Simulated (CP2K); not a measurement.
# GFN1-xTB run of CH6O3Si2 (SMILES O=C(O)O[SiH2][SiH3])

Aim: the vertical ionisation energy of CH6O3Si2 at GFN1-xTB, from 2 runs. 

The results are computed with CP2K 2026.2.

1 further run of the same task is left out (set aside as unsound or not needed).

**1. The system as given**

CH6O3Si2: 12 atoms, total charge 0, spin state singlet. As SMILES, `O=C(O)O[SiH2][SiH3]`. Geometry: a rough force-field guess. This is one conformer, not always the lowest.

Bond lengths: O1–C2 1.206 Å, C2–O3 1.342 Å, C2–O4 1.419 Å, O4–Si5 1.648 Å, Si5–Si6 2.293 Å, O3–H7 0.925 Å, Si5–H8 1.465 Å, Si5–H9 1.492 Å, Si6–H10 1.514 Å, Si6–H11 1.505 Å, Si6–H12 1.489 Å. Some angles: O1–C2–O3 122.6°, O1–C2–O4 127.5°, O3–C2–O4 109.8°, C2–O4–Si5 119.7°, O4–Si5–Si6 111.9°, C2–O3–H7 105.6°, O4–Si5–H8 111.3°, O4–Si5–H9 103.4°, Si6–Si5–H8 112.9°, Si6–Si5–H9 109.6°.

**2. Energy and forces at GFN1-xTB**

The input, mol.inp:

```
&GLOBAL
   PROJECT_NAME mol
   RUN_TYPE ENERGY_FORCE
   PRINT_LEVEL MEDIUM
&END GLOBAL
&FORCE_EVAL
   METHOD QS
   &DFT
      &QS
         METHOD XTB
         EPS_DEFAULT 1.0E-10
         &XTB
            GFN_TYPE 1
            CHECK_ATOMIC_CHARGES F
         &END XTB
      &END QS
      &POISSON
         PERIODIC NONE
         POISSON_SOLVER ANALYTIC
      &END POISSON
      &SCF
         SCF_GUESS ATOMIC
         EPS_SCF 1.0E-07
         MAX_SCF 100
         &DIAGONALIZATION
            ALGORITHM STANDARD
         &END DIAGONALIZATION
         &MIXING
            METHOD BROYDEN_MIXING
            ALPHA 0.2
            NBUFFER 8
         &END MIXING
      &END SCF
      &PRINT
         &MOMENTS
            PERIODIC F
            REFERENCE COM
            MAX_MOMENT 1
         &END MOMENTS
         &MO ON
            ENERGIES T
            OCCUPATION_NUMBERS T
            NDIGITS 6
            &EACH
               QS_SCF 0
            &END EACH
            ADD_LAST NUMERIC
         &END MO
         &HIRSHFELD OFF
         &END HIRSHFELD
      &END PRINT
   &END DFT
   &SUBSYS
      &CELL
         ABC 12.5 12.4 12.1
         PERIODIC NONE
      &END CELL
      &COORD
         O      4.391450     6.779450     6.447300
         C      5.164550     7.598050     6.879600
         O      4.852950     8.423750     7.890500
         O      6.513750     7.802650     6.491500
         Si     7.139050     6.943550     5.231900
         Si     7.239450     4.699250     5.691200
         H      3.979350     8.221450     8.117300
         H      6.433250     7.239050     3.982700
         H      8.520650     7.488650     5.093600
         H      7.985850     4.439950     6.982500
         H      5.876550     4.082450     5.855000
         H      7.970650     3.976250     4.614300
      &END COORD
   &END SUBSYS
   &PRINT
      &FORCES ON
      &END FORCES
   &END PRINT
&END FORCE_EVAL
```

Command:

```sh
$ OMP_NUM_THREADS=1 cp2k.psmp mol.inp > mol.out
```

Standard output:

```text
CP2K| version string:                                       CP2K version 2026.2
[...]
 GLOBAL| Method name                                                        CP2K
[...]
 GLOBAL| Run type                                                   ENERGY_FORCE
[...]
                             - Atoms:                                         12
[...]
                             - Spherical basis functions:                     46
[...]
 Number of electrons:                                                         36
[...]
     1 NoMix/Diag. 0.20E+00    0.0     1.63135412       -22.6323808873 -2.26E+01
[...]
    52 Broy./Diag. 0.20E+00    0.0     0.00000006       -23.2402530839 -2.30E-08
  *** SCF run converged in    52 steps ***
[...]
 TB_DIPOLE| Moment [Debye]         -0.44655542       0.62268072       0.29565604
 TB_DIPOLE| Derivative [a.u.]       0.00000000       0.00000000       0.00000000
[...]
 ENERGY| Total FORCE_EVAL ( QS ) energy [hartree]            -23.240253083578690
 FORCES| Atomic forces [hartree/bohr]
 FORCES|   Atom     x               y               z               |f|
 FORCES|      1  3.09917650E-02  1.63352324E-02 -1.63655240E-03   3.50714644E-02
 FORCES|      2  2.42603332E-02  9.92703684E-03  1.28118816E-02   2.91762599E-02
 FORCES|      3  4.42930352E-02 -2.36450615E-03 -2.77572153E-02   5.23252029E-02
 FORCES|      4 -6.19548047E-02 -1.08539600E-02  6.49713414E-03   6.32330532E-02
 FORCES|      5  1.88197001E-02  9.46407582E-04 -1.20329537E-02   2.23577452E-02
 FORCES|      6 -3.60479941E-03 -1.22158395E-02  8.78948443E-03   1.54750234E-02
 FORCES|      7 -4.46323001E-02 -5.97864889E-03  1.57754372E-02   4.77142628E-02
 FORCES|      8  3.93618005E-04  4.14125593E-03  2.54279879E-03   4.87552679E-03
 FORCES|      9 -1.01458228E-02  1.37789310E-03  9.33207920E-04   1.02814000E-02
 FORCES|     10 -7.34606859E-03 -1.31327925E-03 -1.27420420E-02   1.47664844E-02
 FORCES|     11  1.40311410E-02  5.12242532E-04 -1.36839055E-03   1.41070125E-02
 FORCES|     12 -5.10579697E-03 -5.13834569E-04  8.18720984E-03   9.66248383E-03
 FORCES| Sum    -3.51281504E-16 -3.12250226E-16  4.07660017E-16
[...]
```

Wall time 0.99 s (1 thread of Intel Xeon 6975P-C (Granite Rapids), shared host); peak memory 0.19 GiB.

**3. The doublet cation, same level**

The input, molecule.inp:

```
&FORCE_EVAL
  METHOD Quickstep
  &DFT
    CHARGE 1
    MULTIPLICITY 2
    LSD T
    &QS
      METHOD XTB
      EPS_DEFAULT 1.0E-10
      &XTB
        GFN_TYPE 1
        CHECK_ATOMIC_CHARGES F
      &END XTB
    &END QS
    &POISSON
      PERIODIC NONE
      POISSON_SOLVER ANALYTIC
    &END POISSON
    # self-consistent field
    &SCF
      SCF_GUESS ATOMIC
      EPS_SCF 1.0E-07
      MAX_SCF 30
      &OT
        MINIMIZER CG
        PRECONDITIONER FULL_ALL
      &END OT
      &OUTER_SCF
        EPS_SCF 1.0E-07
        MAX_SCF 5
      &END OUTER_SCF
    &END SCF
    &PRINT
      &MOMENTS
        PERIODIC F
        REFERENCE COM
        MAX_MOMENT 1
      &END MOMENTS
      &MO_CUBES
        NLUMO 5
        NHOMO -1
        WRITE_CUBE F
      &END MO_CUBES
      &HIRSHFELD OFF
      &END HIRSHFELD
    &END PRINT
  &END DFT
  &SUBSYS
    # box in angstrom
    &CELL
      ABC 12.5 12.4 12.1
      PERIODIC NONE
    &END CELL
    &COORD
      O      4.391450     6.779450     6.447300
      C      5.164550     7.598050     6.879600
      O      4.852950     8.423750     7.890500
      O      6.513750     7.802650     6.491500
      Si     7.139050     6.943550     5.231900
      Si     7.239450     4.699250     5.691200
      H      3.979350     8.221450     8.117300
      H      6.433250     7.239050     3.982700
      H      8.520650     7.488650     5.093600
      H      7.985850     4.439950     6.982500
      H      5.876550     4.082450     5.855000
      H      7.970650     3.976250     4.614300
    &END COORD
  &END SUBSYS
  &PRINT
    &FORCES ON
    &END FORCES
  &END PRINT
&END FORCE_EVAL
&GLOBAL
  PROJECT_NAME molecule
  RUN_TYPE ENERGY_FORCE
  PRINT_LEVEL MEDIUM
&END GLOBAL
```

Command:

```sh
$ OMP_NUM_THREADS=1 cp2k.psmp -i molecule.inp > molecule.out 2>&1
```

Standard output:

```text
CP2K| version string:                                       CP2K version 2026.2
[...]
 GLOBAL| Method name                                                        CP2K
[...]
 GLOBAL| Run type                                                   ENERGY_FORCE
[...]
                             - Atoms:                                         12
[...]
                             - Spherical basis functions:                     46
[...]
 Number of electrons:                                                         18
[...]
     1 OT CG       0.15E+00    0.0     0.10909515       -22.0601405004 -2.21E+01
[...]
    24 OT CG       0.15E+00    0.0     0.00000006       -22.7356271406 -1.44E-12
  *** SCF run converged in    24 steps ***
[...]
 TB_DIPOLE| Moment [Debye]          3.41233025      -3.24910220      -2.64235404
 TB_DIPOLE| Derivative [a.u.]       0.00000000       0.00000000       0.00000000
[...]
 ENERGY| Total FORCE_EVAL ( QS ) energy [hartree]            -22.735627140620753
 FORCES| Atomic forces [hartree/bohr]
 FORCES|   Atom     x               y               z               |f|
 FORCES|      1  4.17659343E-02  1.45454344E-02 -5.63896791E-03   4.45843121E-02
 FORCES|      2 -5.72944801E-03  2.01325394E-02  3.40277262E-02   3.99503675E-02
 FORCES|      3  5.19616219E-02 -1.14614672E-02 -4.02145135E-02   6.66976947E-02
 FORCES|      4 -4.03184753E-02 -2.61561692E-02 -1.01254088E-02   4.91146470E-02
 FORCES|      5  1.13020407E-02  4.07574308E-02 -7.11720195E-03   4.28900787E-02
 FORCES|      6 -2.01493438E-03 -4.09024101E-02  1.51108732E-02   4.36509519E-02
 FORCES|      7 -4.77382995E-02 -4.65337795E-03  1.78791720E-02   5.11885140E-02
 FORCES|      8 -4.51662758E-03 -4.29107367E-03  1.42092973E-03   6.39001402E-03
 FORCES|      9 -4.93512779E-03 -5.72265206E-03  4.93079923E-03   9.02313770E-03
 FORCES|     10 -4.86222568E-03  5.89654920E-03 -9.37370663E-03   1.20944990E-02
 FORCES|     11  7.46719039E-03  6.86263911E-03 -2.49716593E-03   1.04446439E-02
 FORCES|     12 -2.38164899E-03  4.99255739E-03  1.59746440E-03   5.75758402E-03
 FORCES| Sum     2.75387352E-16 -1.94289029E-16 -4.33680869E-17
[...]
```

Run time: 1.2 s. Hardware: 1 thread of Intel Xeon 6975P-C (Granite Rapids), shared host; peak memory 0.2 GiB.

**4. Outcome**

At GFN1-xTB:

| quantity | value |
| --- | --- |
| singlet CH6O3Si2: total energy | -23.24025 Eh |
| singlet CH6O3Si2: dipole moment (from atomic charges alone) | 0.82 D |
| singlet CH6O3Si2: HOMO energy | -11.31 eV |
| singlet CH6O3Si2: dispersion energy | -11.57 kJ/mol |
| singlet CH6O3Si2: largest force on an atom | 3.252 eV/Å |
| doublet cation: total energy | -22.73563 Eh |
| doublet cation: HOMO energy (highest over α and β) | -16.20 eV |
| doublet cation: dispersion energy | -11.57 kJ/mol |
| doublet cation: largest force on an atom | 3.430 eV/Å |
| vertical ionisation energy (to the doublet cation) | 13.732 eV |

The vertical ionisation energy comes to 13.73 eV (1325 kJ/mol). The largest force (singlet CH6O3Si2) is 3.25 eV/Å: the shape isn't a stationary point for this species at this level. No empirical shift is applied, and without it xTB methods put this difference several eV too high. The dipole (singlet CH6O3Si2) comes from point charges on the atoms alone, without atomic dipoles, so it is partial.
